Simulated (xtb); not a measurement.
# C3H6SSi (SMILES C1=CS[SiH2]C1) at GFN0-xTB

Aim: the vertical singlet–triplet gap of C3H6SSi at GFN0-xTB, from 2 runs. 

Program for the calculation: xtb 6.7.1.

11 further runs of the same task are left out: 11 set aside as unsound or not needed.

### 1 The molecule

C3H6SSi: 11 atoms, total charge 0, spin state singlet. SMILES: `C1=CS[SiH2]C1`. The shape is that of a GFN2-xTB optimisation. This is one conformer, not always the lowest.

Bond lengths: C1–C2 1.323 Å, C2–S3 1.761 Å, S3–Si4 2.154 Å, C1–C5 1.496 Å, Si4–C5 1.907 Å, C1–H6 1.080 Å, C2–H7 1.076 Å, Si4–H8 1.458 Å, Si4–H9 1.459 Å, C5–H10 1.092 Å, C5–H11 1.092 Å. Some angles: C1–C2–S3 121.4°, C2–C1–C5 121.2°, C2–S3–Si4 93.2°, S3–Si4–C5 96.1°, C1–C5–Si4 108.1°, C1–C2–H7 124.7°, S3–C2–H7 113.9°, C2–C1–H6 120.5°, C5–C1–H6 118.3°, S3–Si4–H8 109.2°.

### 2 Energy and gradient at GFN0-xTB

input.inp

```
$chrg 0
$spin 0
$end
```

in.coord

```
$coord angs
     0.6571600     0.8063200    -0.6747800  C
     1.4424900     0.6486800     0.3783700  C
     0.9993400    -0.4243900     1.7022400  S
    -0.8604500    -0.9931300     0.7765200  Si
    -0.6454200     0.0789300    -0.7853000  C
     0.9437800     1.4683300    -1.4790600  H
     2.3881100     1.1438300     0.5161800  H
    -0.8500000    -2.4289500     0.5233300  H
    -1.9658500    -0.5769700     1.6328800  H
    -1.4573700     0.8009900    -0.8944800  H
    -0.6517800    -0.5236300    -1.6958800  H
$end
```

On the command line:

```console
$ xtb in.coord --json --gfn0 --input input.inp --grad > in.out 2> xtb.err
```

Output:

```text
* xtb version 6.7.1
[...]
[WARNING] Please study the warnings concerning your input carefully
-1- prog_main_parseArguments: The use of '--gfn0' is discouraged, please use '--gfn 0' next time
########################################################################
[...]
          :  # basis functions                  44          :
[...]
          :  # electrons                        28          :
[...]
 Zeroth order Hamiltonian       ...        0 min,  0.001 sec ( 10.019%)
[...]
         ::                     SUMMARY                     ::
         :::::::::::::::::::::::::::::::::::::::::::::::::::::
         :: total energy             -14.748743431441 Eh    ::
         :: gradient norm              0.026558709131 Eh/a0 ::
         :: HOMO-LUMO gap              3.940611658875 eV    ::
         ::.................................................::
         :: H0 energy                -14.897100640008 Eh    ::
         :: repulsion energy           0.197822524311 Eh    ::
         :: electrostat energy        -0.045982183838 Eh    ::
         :: -> Gsolv                   0.000000000000 Eh    ::
         ::    -> Gsasa                0.000000000000 Eh    ::
         ::    -> Gshift               0.000000000000 Eh    ::
         :: dispersion energy         -0.003483131906 Eh    ::
         :: short-range corr.          0.000000000000 Eh    ::
         :: add. restraining           0.000000000000 Eh    ::
         :: total charge              -0.000000000000 e     ::
         :::::::::::::::::::::::::::::::::::::::::::::::::::::
[...]
        14        2.0000           -0.3991649             -10.8618 (HOMO)
        15                         -0.2543501              -6.9212 (LUMO)
[...]
     #   Z          covCN         q      C6AA      α(0)
     1   6 C        2.987    -0.073    31.404     9.164
     2   6 C        2.904    -0.159    33.830     9.507
     3  16 S        1.911    -0.105   142.842    20.151
     4  14 Si       3.645     0.496   137.840    21.728
     5   6 C        3.708    -0.382    32.293     8.217
     6   1 H        0.926     0.090     1.875     2.141
     7   1 H        0.926     0.108     1.713     2.046
     8   1 H        0.920    -0.107     5.822     3.774
     9   1 H        0.919    -0.107     5.811     3.770
    10   1 H        0.924     0.119     1.619     1.990
    11   1 H        0.924     0.119     1.619     1.990
[...]
          | TOTAL ENERGY              -14.748743431441 Eh   |
          | GRADIENT NORM               0.026558709131 Eh/α |
          | HOMO-LUMO GAP               3.940611658875 eV   |
           -------------------------------------------------
[...]
```

Standard error:

```text
normal termination of xtb
```

It took 0.068 s on 1 thread of Intel Xeon Platinum 8259CL at 2.50GHz (Skylake/Cascade Lake), shared host.

### 3 The triplet at the same level

struc.tmol

```
$coord
      1.241852420059      1.523723968808     -1.275149394375  c
      2.725911037511      1.225827542522      0.715015673775  c
      1.888478905384     -0.801980870030      3.216767398383  s
     -1.626014843934     -1.876743706150      1.467410130294  si
     -1.219667035356      0.149156083017     -1.484001925669  c
      1.783485721899      2.774741560572     -2.795018321889  h
      4.512873855480      2.161525433131      0.975438831009  h
     -1.606267205932     -4.590050270410      0.988950372800  h
     -3.714918102096     -1.090315282125      3.085695994379  h
     -2.754030162246      1.513651728564     -1.690322223955  h
     -1.231685693509     -0.989517290638     -3.204748740230  h
$end
```

On the command line:

```console
$ xtb struc.tmol --grad -u 2 --gfn 0 --json -P 1 > xtb.out
```

Output:

```text
* xtb version 6.7.1
[...]
          :  # basis functions                  44          :
[...]
          :  # electrons                        28          :
[...]
 Zeroth order Hamiltonian       ...        0 min,  0.001 sec ( 11.900%)
[...]
         ::                     SUMMARY                     ::
         :::::::::::::::::::::::::::::::::::::::::::::::::::::
         :: total energy             -14.603936196214 Eh    ::
         :: gradient norm              0.222565976280 Eh/a0 ::
         :: HOMO-LUMO gap              0.285530588122 eV    ::
         ::.................................................::
         :: H0 energy                -14.752293404775 Eh    ::
         :: repulsion energy           0.197822524306 Eh    ::
         :: electrostat energy        -0.045982183838 Eh    ::
         :: -> Gsolv                   0.000000000000 Eh    ::
         ::    -> Gsasa                0.000000000000 Eh    ::
         ::    -> Gshift               0.000000000000 Eh    ::
         :: dispersion energy         -0.003483131906 Eh    ::
         :: short-range corr.          0.000000000000 Eh    ::
         :: add. restraining           0.000000000000 Eh    ::
         :: total charge               0.000000000000 e     ::
         :::::::::::::::::::::::::::::::::::::::::::::::::::::
[...]
        15        0.9960           -0.2543501              -6.9212 (HOMO)
        16        0.0040           -0.2438570              -6.6357 (LUMO)
[...]
     #   Z          covCN         q      C6AA      α(0)
     1   6 c        2.987    -0.073    31.404     9.164
     2   6 c        2.904    -0.159    33.830     9.507
     3  16 s        1.911    -0.105   142.842    20.151
     4  14 si       3.645     0.496   137.840    21.728
     5   6 c        3.708    -0.382    32.293     8.217
     6   1 h        0.926     0.090     1.875     2.141
     7   1 h        0.926     0.108     1.713     2.046
     8   1 h        0.920    -0.107     5.822     3.774
     9   1 h        0.919    -0.107     5.811     3.770
    10   1 h        0.924     0.119     1.619     1.990
    11   1 h        0.924     0.119     1.619     1.990
[...]
          | TOTAL ENERGY              -14.603936196214 Eh   |
          | GRADIENT NORM               0.222565976280 Eh/α |
          | HOMO-LUMO GAP               0.285530588122 eV   |
           -------------------------------------------------
[...]
```

Standard error:

```text
normal termination of xtb
```

Wall time 0.043 s (1 thread of Intel Xeon Platinum 8259CL at 2.50GHz (Skylake/Cascade Lake), shared host).

### 4 Outcome

At GFN0-xTB:

| quantity | value |
| --- | --- |
| singlet: total energy | -14.74874 Eh |
| singlet: dipole moment | 2.38 D |
| singlet: HOMO energy | -10.86 eV |
| singlet: LUMO energy | -6.92 eV |
| singlet: HOMO–LUMO gap | 3.94 eV |
| singlet: dispersion energy | -9.14 kJ/mol |
| singlet: largest force on an atom | 0.698 eV/Å |
| singlet: mean polarisability (D4 model) | 84.5 bohr³ |
| triplet: total energy | -14.60394 Eh |
| triplet: dipole moment | 3.73 D |
| triplet: HOMO energy (partly filled) | -6.92 eV |
| triplet: LUMO energy | -6.64 eV |
| triplet: dispersion energy | -9.14 kJ/mol |
| triplet: largest force on an atom | 8.411 eV/Å |
| triplet: mean polarisability (D4 model) | 84.5 bohr³ |
| vertical energy of the triplet above the singlet | 3.940 eV |

The method runs without spin polarisation, so open shells lack the exchange term that lowers high spin: such gaps come out too high and can have the wrong sign. The largest force (singlet) is 0.70 eV/Å: the shape isn't a stationary point for this species at this level. At this shape the triplet lies 3.94 eV (91 kcal/mol) above the singlet.
